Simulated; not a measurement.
**InWS3: a trial structure relaxed**

Aim: relax a trial structure of InWS3 and see where it ends.

Computed with an electronic-structure code (DFT PBE, scalar-relativistic, plane waves, PAW, unless a step's input says otherwise).

1 further run of the same task is left out (set aside as unsound or not needed). Runs told in other sessions of the task aren't counted.

### Step 1. The system as given

The structure is cubic, space group Pm-3m (No. 221). The conventional cell has a = 4.986 Å, b = 4.986 Å, c = 4.986 Å, α = 90.00°, β = 90.00°, γ = 90.00°. In (site symmetry m-3m) has 12 S at 3.53 Å in its first shell of neighbours. W (site symmetry m-3m) has 6 S at 2.49 Å in its first shell of neighbours. S (site symmetry 4/mmm) is surrounded by 2 W at 2.49 Å and 4 In at 3.53 Å.

Structure file:

```cif
data_structure
_symmetry_space_group_name_H-M 'P 1'
_symmetry_Int_Tables_number 1
_cell_length_a 4.9857
_cell_length_b 4.9857
_cell_length_c 4.9857
_cell_angle_alpha 90.000
_cell_angle_beta 90.000
_cell_angle_gamma 90.000
_cell_volume 123.93
loop_
_atom_site_label
_atom_site_type_symbol
_atom_site_fract_x
_atom_site_fract_y
_atom_site_fract_z
_atom_site_occupancy
In1 In 0.50000 0.50000 0.50000 1
W1 W 0.00000 0.00000 0.00000 1
S1 S 0.50000 0.00000 0.00000 1
S2 S 0.00000 0.50000 0.00000 1
S3 S 0.00000 0.00000 0.50000 1
```

Recipe of the guess: random cell by space group and Wyckoff sites (Pm-3m, No. 221). The dimensions are guesses.

### Step 2. The guess as it stands, on a coarse mesh

input.yaml reads:

```yaml
crystal:
  lattice:
    - [4.98571773, 0.0, 0.0]
    - [0.0, 4.98571773, 0.0]
    - [0.0, 0.0, 4.98571773]
  atoms:
    - { symbol: In, position: [0.5, 0.5, 0.5] }
    - { symbol: W, position: [0.0, 0.0, 0.0] }
    - { symbol: S, position: [0.5, 0.0, 0.0] }
    - { symbol: S, position: [0.0, 0.5, 0.0] }
    - { symbol: S, position: [0.0, 0.0, 0.5] }
basis:
  ecutwfc: 420
kpoints:
  mp_grid: { grid: [4, 4, 4] }
hamiltonian:
  xc: pbe
scf:
  occupations: { method: gaussian, width: 0.1 }
  lower_state_search: "off"
output:
  forces: true
  stress: true
  eigenvalues: true
```

The run is started by

```console
$ dft run input.yaml --threads 1 --pin off --max-ram 2560MiB --backend cpu --events-out ev --progress --plain --runs-dir out
```

What it wrote, shortened:

```text
Warning: RAYON_NUM_THREADS=1 ignored (pool sized by the plan → 1); use --threads N
[...]
Pseudopotentials: kind: paw
Pseudopotential: In, paw, valence charge 13, recommended cutoff 420 eV (normal), In.paw
Pseudopotential: W, paw, valence charge 14, recommended cutoff 420 eV (normal), W.paw
Pseudopotential: S, paw, valence charge 6, recommended cutoff 420 eV (normal), S.paw
Functional definition: PBE
[...]
Crystal: 5 atoms, lattice volume = 123.932 Å³
Basis set: ecut = 420 eV, 2469 PW (Γ), exchange–correlation on 72×72×72 points (8 copies of the dense FFT grid, shifted against one another)
Bands: 28, of which v1, the nominal top of the filled ones, is band 23 counted from 1 (22 counted from 0)
Symmetry: 48 space group operations
[...]
SCF converged after 7 iterations
Free energy (F): -18689.091593 eV
[...]
E sigma→0 (E₀):  -18689.070212 eV
Entropy (-TS):   -0.042762 eV (-8.552 meV/atom)
Fermi energy:    7.179490 eV
[...]
--- Forces (eV/Å), atoms counted from 1 ---
  atom   1  In     0.00000000    -0.00000000    -0.00000000
  atom   2  W     -0.00000000     0.00000000     0.00000000
  atom   3  S     -0.00000000    -0.00000000     0.00000000
  atom   4  S      0.00000000     0.00000000     0.00000000
  atom   5  S      0.00000000    -0.00000000     0.00000000
[...]
--- Stress (GPa, compression-positive) ---
       -9.296355      -0.000000       0.000000
        0.000000      -9.296355       0.000000
        0.000000       0.000000      -9.296355
  P = ⅓ Tr σ = -9.2964 GPa (-92.964 kbar)
--- Band table (eV; the first three rows and the last of 10) ---
[... band rows left out ...]
[...]
```

Wall time 5.7 s (1 thread of Intel Xeon at 2.50GHz (Skylake/Cascade Lake), shared host); peak memory 0.4 GiB.

Read-out: pressure -9.3 GPa, largest force 0.00 eV/Å, gap on this mesh none (metal). A cheap, loose relaxation comes first.

(Continued in part 2 of 3.)
